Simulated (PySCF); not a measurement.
# C₃H₇Br: NMR shieldings, spin-spin couplings, relativistic core levels

Aim: compute the NMR shieldings, spin-spin couplings, relativistic core levels of C₃H₇Br (`CCCBr`).

Computed with PySCF 2.14.0 and routines of our own; the level stands in each step. Atoms count from 0.

### Step 1. The system as given

11 atoms, charge 0, multiplicity 1; geometry from: GFN2-xTB.

### Step 2. Relaxing the molecule at PBE0-D3(BJ)/def2-SVP

What the job is given:

```
{"job": {"xc": "PBE0", "basis": "def2-SVP", "d3": "d3bj", "grid": 1, "maxiter": 30, "shake": 0.01, "kind": "geom"}, "charge": 0, "multiplicity": 1}
C     -0.947990     0.586700     0.313960
C     -0.300440    -0.595210    -0.339390
C      1.002390    -0.232660    -1.007160
Br     2.397820     0.322880     0.311450
H     -0.337610     1.024430     1.078080
H     -1.167620     1.391120    -0.432410
H     -1.903910     0.317430     0.759750
H     -0.110290    -1.361780     0.407370
H     -0.949130    -1.002560    -1.090420
H      1.452230    -1.083020    -1.514510
H      0.902670     0.606830    -1.674340
```

Command:

```sh
$ OMP_NUM_THREADS=1 python heavy_run.py task.json out
```

This one command runs all jobs of the session in turn.

What it wrote:

```text
step   0  E = -2691.85596070  max force = 0.019791
step   1  E = -2691.85914783  max force = 0.003605
step   2  E = -2691.85931992  max force = 0.001154
step   3  E = -2691.85934160  max force = 0.000380
step   4  E = -2691.85935467  max force = 0.000447
optimisation converged
```

Wall time 20 s (1 thread of Arm Neoverse V1, shared host); peak memory 0.45 GiB.

Along the way:

| step | energy from step 0 (eV) | largest force component (eV/Å) |
| --- | --- | --- |
| 0 | 0.0000 | 1.0177 |
| 1 | -0.0867 | 0.1854 |
| 2 | -0.0914 | 0.0593 |
| 3 | -0.0920 | 0.0195 |
| 4 | -0.0924 | 0.0230 |

Distances of close pairs at the start and the end, largest changes first:

| bond | before (Å) | after (Å) | change (Å) |
| --- | --- | --- | --- |
| C2–Br3 | 1.999 | 1.951 | -0.048 |
| C1–H8 | 1.073 | 1.105 | +0.032 |
| C0–H4 | 1.071 | 1.100 | +0.029 |
| C2–H10 | 1.077 | 1.099 | +0.022 |
| C0–C1 | 1.498 | 1.519 | +0.021 |
| C0–H5 | 1.119 | 1.102 | -0.017 |
| C1–H7 | 1.087 | 1.102 | +0.016 |
| C0–H6 | 1.089 | 1.100 | +0.011 |

The final coordinates are the input of the step that follows.

| at the end point | value |
| --- | --- |
| point group (found at 0.08 Å tolerance) | C1 |
| rotational constants (GHz, main isotopes) | 11.066, 2.281, 2.023 |
| dipole moment (D) | 2.00 |

### Step 3. NMR shieldings: PBE0/pcJ-2 Br:dyall-v3z (triple-zeta basis), spin–orbit

What the job is given:

```
{"job": {"kind": "hnmr", "xc": "PBE0", "basis": {"default": "pcJ-2", "Br": "dyall-v3z"}, "rel": "so"}, "charge": 0, "multiplicity": 1}
C     -1.679879     0.492138    -0.056014
C     -0.955525    -0.679909    -0.694792
C      0.325748    -0.317903    -1.414459
Br     1.688085     0.402820    -0.218245
H     -1.058625     0.964640     0.719064
H     -1.927952     1.264010    -0.802204
H     -2.619440     0.165445     0.413581
H     -0.738377    -1.454111     0.059452
H     -1.608410    -1.159613    -1.446132
H      0.790584    -1.193637    -1.884636
H      0.165218     0.453340    -2.180260
```

Method: PBE0/pcJ-2 Br:dyall-v3z GIAO NMR shielding, X2C with spin-orbit coupling, screened-nuclear two-electron part, Gaussian nuclei, gas phase.

What it wrote:

```text
spin-free SCF
coarse grid: 40176 points
cycle   1  E = -2724.5182355553  dE =  5.056e-02  |g| = 3.487e-01  |ddm| = 1.944e+00
cycle   2  E = -2724.5173502029  dE =  8.854e-04  |g| = 3.166e-01  |ddm| = 4.554e-01
cycle   3  E = -2724.5421595359  dE = -2.481e-02  |g| = 6.208e-02  |ddm| = 2.303e-01
cycle   4  E = -2724.5428674062  dE = -7.079e-04  |g| = 1.438e-02  |ddm| = 3.993e-02
cycle   5  E = -2724.5428981113  dE = -3.071e-05  |g| = 4.130e-03  |ddm| = 1.067e-02
cycle   6  E = -2724.5429018044  dE = -3.693e-06  |g| = 1.221e-03  |ddm| = 3.026e-03
final grid: 84304 points
cycle   7  E = -2724.5428238761  dE = -2.312e-07  |g| = 4.784e-03  |ddm| = 3.832e-03
cycle   8  E = -2724.5428226495  dE =  1.227e-06  |g| = 2.961e-03  |ddm| = 3.164e-03
cycle   9  E = -2724.5428237142  dE = -1.065e-06  |g| = 2.108e-03  |ddm| = 3.249e-03
cycle  10  E = -2724.5428247434  dE = -1.029e-06  |g| = 8.327e-05  |ddm| = 1.308e-03
cycle  11  E = -2724.5428247445  dE = -1.074e-09  |g| = 5.407e-06  |ddm| = 4.309e-05
converged SCF energy = -2724.5428247445
two-component SCF
cycle   1  E = -2724.4750776619  dE = -2.724e+03  |FDS-SDF| = 2.628e+01
cycle   2  E = -2724.6222415368  dE = -1.472e-01  |FDS-SDF| = 9.679e-02
cycle   3  E = -2724.6223734002  dE = -1.319e-04  |FDS-SDF| = 4.075e-03
cycle   4  E = -2724.6223826686  dE = -9.268e-06  |FDS-SDF| = 1.950e-03
cycle   5  E = -2724.6223838530  dE = -1.184e-06  |FDS-SDF| = 9.578e-04
cycle   6  E = -2724.6223843634  dE = -5.104e-07  |FDS-SDF| = 1.680e-04
cycle   7  E = -2724.6223843808  dE = -1.745e-08  |FDS-SDF| = 1.162e-04
cycle   8  E = -2724.6223843847  dE = -3.806e-09  |FDS-SDF| = 1.345e-05
converged, E = -2724.6223843847

Field gradients (au) and densities at the nuclei (bohr^-3)
atom        Vxx        Vyy        Vzz        centre      nuclear mean
  0 C     -0.0163    -0.0456     0.0619        126.468        126.464
  1 C     -0.0134    -0.0591     0.0725        126.469        126.465
  2 C     -0.2022    -0.2379     0.4401        126.577        126.573
  3 Br    -3.7674    -3.9231     7.6905      44134.069      43494.550
  4 H     -0.1306    -0.1371     0.2677          0.476          0.476
  5 H     -0.1302    -0.1389     0.2691          0.478          0.478
  6 H     -0.1322    -0.1396     0.2718          0.478          0.478
  7 H     -0.1274    -0.1353     0.2627          0.480          0.480
  8 H     -0.1274    -0.1349     0.2622          0.478          0.478
  9 H     -0.1289    -0.1385     0.2674          0.480          0.480
 10 H     -0.1282    -0.1375     0.2657          0.479          0.479
without picture change
  3 Br                           7.9673                     78478.996

Core orbital energies (eV)
atom   shell        mean    spread
  3 Br 1s       -13364.381   0.000
  3 Br 2s        -1753.661   0.000
  3 Br 3s         -246.651   0.000
  3 Br 4s          -21.926   0.000
  3 Br 2p1/2     -1577.322   0.000
  3 Br 2p3/2     -1529.910   0.063
  3 Br 3p1/2      -184.947   0.000
  3 Br 3p3/2      -177.997   0.195
  3 Br 3d3/2       -71.018   0.222
  3 Br 3d5/2       -69.928   0.296

Shielding tensors (ppm)
atom      isotropic    diamagn.    paramagn.     s11        s22        s33       span
  0 C       170.74      241.87      -71.13     157.62     169.27     185.32      27.70
  1 C       155.34      239.08      -83.75     146.75     149.41     169.85      23.10
  2 C       145.92      237.81      -91.88     115.00     159.82     162.96      47.96
  3 Br     2698.16     2984.24     -286.09    2250.09    2578.57    3265.82    1015.73
  4 H        29.60       29.49        0.11      24.19      31.15      33.45       9.26
  5 H        30.65       29.29        1.36      26.70      28.10      37.16      10.46
  6 H        30.22       28.74        1.48      25.77      27.31      37.58      11.80
  7 H        29.52       29.62       -0.10      24.93      28.46      35.17      10.24
  8 H        29.43       28.60        0.83      24.29      27.64      36.36      12.07
  9 H        27.58       28.04       -0.46      20.31      27.41      35.02      14.71
 10 H        28.03       28.62       -0.59      21.52      27.20      35.37      13.86
```

Run time: 6.5 min. Hardware: 1 thread of Arm Neoverse V1, shared host; peak memory 2.2 GiB.

Key values:

| quantity | value |
| --- | --- |
| energy from spin-orbit coupling | -0.0796 Eh |

The fields below are evaluated on a grid from the run's orbitals.

Frontier orbitals at PBE0/dyall-v3z+pcJ-2, with the share of their density that lies nearest to each atom:

| orbital | energy (eV) | lies on |
| --- | --- | --- |
| HOMO | -7.64 | Br3 85 % |
| LUMO | 0.07 | Br3 44 %; C2 25 %; H9, H10 about 10 % each |

ELF in a plane through or near 6 of the atoms.

Ten even steps from '0' (0.00) to '9' (1.00):
```
0000000000000000000000000000
0000000000000000000000000000
0000002344432000000000000000
0000135677775200000000000000
0001468888887300022100000000
0002578866787201588610000000
0002678743476005999720000000
0001457655653007999620000000
0000112367853015766543200000
0000001254157457372798750000
0000049997279438858999970000
0000489999767125646899960000
0000389998325898511388620000
0000048972016999700011000000
0000001200016999810000000000
0000000000015898610000000000
0000000000000232100000000000
0000000000000000000000000000
0000000000000000000000000000
0000000000000000000000000000
```
The map spans 9.6 Å across and 8.5 Å up, centred on the molecule. Atoms in the plane (x, y in Å): C0 (1.3, 0.3), C1 (0.1, -0.6), C2 (-1.3, 0.0), H6 (2.2, -0.2), H8 (0.2, -1.6), H9 (-2.1, -0.7).

On the surface of density 0.002 e/bohr³ the electrostatic potential runs from -0.69 V near Br3 to 1.04 V near H9.

### Step 4. Spin-spin couplings: PBE0/pcJ-2 Br:dyall-v3z (triple-zeta basis), spin–orbit

Settings changed since step 3:

```diff
@@ -1,2 +1,2 @@
-{"job": {"kind": "hnmr", "xc": "PBE0", "basis": {"default": "pcJ-2", "Br": "dyall-v3z"}, "rel": "so"}, "charge": 0, "multiplicity": 1}
+{"job": {"kind": "hj", "xc": "PBE0", "basis": {"default": "pcJ-2", "Br": "dyall-v3z"}, "rel": "so", "atoms": [3]}, "charge": 0, "multiplicity": 1}
 C     -1.679879     0.492138    -0.056014
```

Level: PBE0/pcJ-2 Br:dyall-v3z indirect spin-spin coupling, X2C with spin-orbit coupling, screened-nuclear two-electron part, Gaussian nuclei, gas phase.

What it wrote:

```text
spin-free SCF
coarse grid: 40176 points
cycle   1  E = -2724.5182355553  dE =  5.056e-02  |g| = 3.487e-01  |ddm| = 1.944e+00
cycle   2  E = -2724.5173502029  dE =  8.854e-04  |g| = 3.166e-01  |ddm| = 4.554e-01
cycle   3  E = -2724.5421595359  dE = -2.481e-02  |g| = 6.208e-02  |ddm| = 2.303e-01
cycle   4  E = -2724.5428674062  dE = -7.079e-04  |g| = 1.438e-02  |ddm| = 3.993e-02
cycle   5  E = -2724.5428981113  dE = -3.071e-05  |g| = 4.130e-03  |ddm| = 1.067e-02
cycle   6  E = -2724.5429018044  dE = -3.693e-06  |g| = 1.221e-03  |ddm| = 3.026e-03
final grid: 84304 points
cycle   7  E = -2724.5428238761  dE = -2.312e-07  |g| = 4.784e-03  |ddm| = 3.832e-03
cycle   8  E = -2724.5428226495  dE =  1.227e-06  |g| = 2.961e-03  |ddm| = 3.164e-03
cycle   9  E = -2724.5428237142  dE = -1.065e-06  |g| = 2.108e-03  |ddm| = 3.249e-03
cycle  10  E = -2724.5428247434  dE = -1.029e-06  |g| = 8.327e-05  |ddm| = 1.308e-03
cycle  11  E = -2724.5428247445  dE = -1.074e-09  |g| = 5.407e-06  |ddm| = 4.309e-05
converged SCF energy = -2724.5428247445
two-component SCF
cycle   1  E = -2724.4750776619  dE = -2.724e+03  |FDS-SDF| = 2.628e+01
cycle   2  E = -2724.6222415368  dE = -1.472e-01  |FDS-SDF| = 9.679e-02
cycle   3  E = -2724.6223734002  dE = -1.319e-04  |FDS-SDF| = 4.075e-03
cycle   4  E = -2724.6223826686  dE = -9.268e-06  |FDS-SDF| = 1.950e-03
cycle   5  E = -2724.6223838530  dE = -1.184e-06  |FDS-SDF| = 9.578e-04
cycle   6  E = -2724.6223843634  dE = -5.104e-07  |FDS-SDF| = 1.680e-04
cycle   7  E = -2724.6223843808  dE = -1.745e-08  |FDS-SDF| = 1.162e-04
cycle   8  E = -2724.6223843847  dE = -3.806e-09  |FDS-SDF| = 1.345e-05
converged, E = -2724.6223843847

Indirect spin-spin couplings
  i        j     bonds      J/Hz   K/1e19 T2/J   anisotropy/Hz
  3  79Br   0  13C    3        3.12        4.11         8.2
  3  79Br   1  13C    2        4.25        5.60        28.3
  3  79Br   2  13C    1      -78.25     -103.02        62.7
  3  79Br   4   1H    4       -1.01       -0.33         3.0
  3  79Br   5   1H    4       -0.03       -0.01         2.9
  3  79Br   6   1H    4        1.03        0.34         1.9
  3  79Br   7   1H    3        6.87        2.27         9.0
  3  79Br   8   1H    3       18.54        6.14        53.7
  3  79Br   9   1H    2       20.93        6.93       -29.5
  3  79Br  10   1H    2       22.41        7.42       -29.8
```

Wall time 5.2 min (1 thread of Arm Neoverse V1, shared host); peak memory 1.9 GiB.

From this job:

| quantity | value |
| --- | --- |
| energy from spin-orbit coupling | -0.0796 Eh |

### Step 5. Relativistic core levels: PBE0/pcJ-2 Br:dyall-v3z (triple-zeta basis), spin–orbit

Settings changed since step 4:

```diff
@@ -1,2 +1,2 @@
-{"job": {"kind": "hj", "xc": "PBE0", "basis": {"default": "pcJ-2", "Br": "dyall-v3z"}, "rel": "so", "atoms": [3]}, "charge": 0, "multiplicity": 1}
+{"job": {"kind": "hxps", "xc": "PBE0", "basis": {"default": "pcJ-2", "Br": "dyall-v3z"}, "rel": "so", "holes": [[3, "3d"]]}, "charge": 0, "multiplicity": 1}
 C     -1.679879     0.492138    -0.056014
```

With the program's defaults for keys left out, this is: PBE0/pcJ-2 Br:dyall-v3z core ionisation, delta-SCF with one localised hole, X2C with spin-orbit coupling, screened-nuclear two-electron part, Gaussian nuclei, gas phase.

What it wrote:

```text
spin-free SCF
coarse grid: 40176 points
cycle   1  E = -2724.5182355553  dE =  5.056e-02  |g| = 3.487e-01  |ddm| = 1.944e+00
cycle   2  E = -2724.5173502029  dE =  8.854e-04  |g| = 3.166e-01  |ddm| = 4.554e-01
cycle   3  E = -2724.5421595359  dE = -2.481e-02  |g| = 6.208e-02  |ddm| = 2.303e-01
cycle   4  E = -2724.5428674062  dE = -7.079e-04  |g| = 1.438e-02  |ddm| = 3.993e-02
cycle   5  E = -2724.5428981113  dE = -3.071e-05  |g| = 4.130e-03  |ddm| = 1.067e-02
cycle   6  E = -2724.5429018044  dE = -3.693e-06  |g| = 1.221e-03  |ddm| = 3.026e-03
final grid: 84304 points
cycle   7  E = -2724.5428238761  dE = -2.312e-07  |g| = 4.784e-03  |ddm| = 3.832e-03
cycle   8  E = -2724.5428226495  dE =  1.227e-06  |g| = 2.961e-03  |ddm| = 3.164e-03
cycle   9  E = -2724.5428237142  dE = -1.065e-06  |g| = 2.108e-03  |ddm| = 3.249e-03
cycle  10  E = -2724.5428247434  dE = -1.029e-06  |g| = 8.327e-05  |ddm| = 1.308e-03
cycle  11  E = -2724.5428247445  dE = -1.074e-09  |g| = 5.407e-06  |ddm| = 4.309e-05
converged SCF energy = -2724.5428247445
two-component SCF
cycle   1  E = -2724.4750776619  dE = -2.724e+03  |FDS-SDF| = 2.628e+01
cycle   2  E = -2724.6222415368  dE = -1.472e-01  |FDS-SDF| = 9.679e-02
cycle   3  E = -2724.6223734002  dE = -1.319e-04  |FDS-SDF| = 4.075e-03
cycle   4  E = -2724.6223826686  dE = -9.268e-06  |FDS-SDF| = 1.950e-03
cycle   5  E = -2724.6223838530  dE = -1.184e-06  |FDS-SDF| = 9.578e-04
cycle   6  E = -2724.6223843634  dE = -5.104e-07  |FDS-SDF| = 1.680e-04
cycle   7  E = -2724.6223843808  dE = -1.745e-08  |FDS-SDF| = 1.162e-04
cycle   8  E = -2724.6223843847  dE = -3.806e-09  |FDS-SDF| = 1.345e-05
converged, E = -2724.6223843847

Field gradients (au) and densities at the nuclei (bohr^-3)
atom        Vxx        Vyy        Vzz        centre      nuclear mean
  0 C     -0.0163    -0.0456     0.0619        126.468        126.464
  1 C     -0.0134    -0.0591     0.0725        126.469        126.465
  2 C     -0.2022    -0.2379     0.4401        126.577        126.573
  3 Br    -3.7674    -3.9231     7.6905      44134.069      43494.550
  4 H     -0.1306    -0.1371     0.2677          0.476          0.476
  5 H     -0.1302    -0.1389     0.2691          0.478          0.478
  6 H     -0.1322    -0.1396     0.2718          0.478          0.478
  7 H     -0.1274    -0.1353     0.2627          0.480          0.480
  8 H     -0.1274    -0.1349     0.2622          0.478          0.478
  9 H     -0.1289    -0.1385     0.2674          0.480          0.480
 10 H     -0.1282    -0.1375     0.2657          0.479          0.479
without picture change
  3 Br                           7.9673                     78478.996

Core orbital energies (eV)
atom   shell        mean    spread
  3 Br 1s       -13364.381   0.000
  3 Br 2s        -1753.661   0.000
  3 Br 3s         -246.651   0.000
  3 Br 4s          -21.926   0.000
  3 Br 2p1/2     -1577.322   0.000
  3 Br 2p3/2     -1529.910   0.063
  3 Br 3p1/2      -184.947   0.000
  3 Br 3p3/2      -177.997   0.195
  3 Br 3d3/2       -71.018   0.222
  3 Br 3d5/2       -69.928   0.296

hole in 3d5/2 of atom 3
cycle   1  E = -2721.4819549995  dE = -2.721e+03  |FDS-SDF| = 2.207e+00
cycle   2  E = -2721.5989286429  dE = -1.170e-01  |FDS-SDF| = 2.207e+00
cycle   3  E = -2721.8493050112  dE = -2.504e-01  |FDS-SDF| = 1.254e-01
cycle   4  E = -2721.8511228263  dE = -1.818e-03  |FDS-SDF| = 3.761e-02
cycle   5  E = -2721.8514285726  dE = -3.057e-04  |FDS-SDF| = 1.264e-02
cycle   6  E = -2721.8514669678  dE = -3.840e-05  |FDS-SDF| = 1.731e-03
cycle   7  E = -2721.8514676229  dE = -6.551e-07  |FDS-SDF| = 6.985e-04
cycle   8  E = -2721.8514677583  dE = -1.354e-07  |FDS-SDF| = 1.815e-04
cycle   9  E = -2721.8514677752  dE = -1.689e-08  |FDS-SDF| = 7.055e-05
converged, E = -2721.8514677752

Core binding energies (eV)
atom   line    delta-SCF   -orbital   splitting
  3 Br 3d5/2       75.44      69.93      1.09
```

Wall time 3.8 min (1 thread of Arm Neoverse V1, shared host); peak memory 2.1 GiB.

From this job:

| quantity | value |
| --- | --- |
| energy from spin-orbit coupling | -0.0796 Eh |

### Step 6. Summary of results

```
                                                                                         quantity                                         value
                                                                                      point group                                            C1
                                                             rotational constants (main isotopes)                         11.07, 2.28, 2.02 GHz
energy from spin-orbit coupling (step 3, PBE0/pcJ-2 Br:dyall-v3z (triple-zeta basis), spin–orbit)                                    -0.0796 Eh
                     shieldings (step 3, PBE0/pcJ-2 Br:dyall-v3z (triple-zeta basis), spin–orbit)  C0 170.7, C1 155.3, C2 145.9, Br3 2698.2 ppm
                                                            surface potential, least and greatest                            -0.69 V and 1.04 V
energy from spin-orbit coupling (step 4, PBE0/pcJ-2 Br:dyall-v3z (triple-zeta basis), spin–orbit)                                    -0.0796 Eh
       largest reduced coupling (step 4, PBE0/pcJ-2 Br:dyall-v3z (triple-zeta basis), spin–orbit)      Br3–C2: J = -78.2 Hz, K = -103·10¹⁹ T²/J
       Br3 3d5/2 binding energy (step 5, PBE0/pcJ-2 Br:dyall-v3z (triple-zeta basis), spin–orbit)                        75.4 eV, 3d3/2 76.5 eV
energy from spin-orbit coupling (step 5, PBE0/pcJ-2 Br:dyall-v3z (triple-zeta basis), spin–orbit)                                    -0.0796 Eh
```

The optimisation took 4 steps and gained 0.092 eV; among the close pairs (by a distance rule), C2–Br3 changed most, from 1.999 to 1.951 Å. In step 3, Br3 has the widest tensor, 1016 ppm.
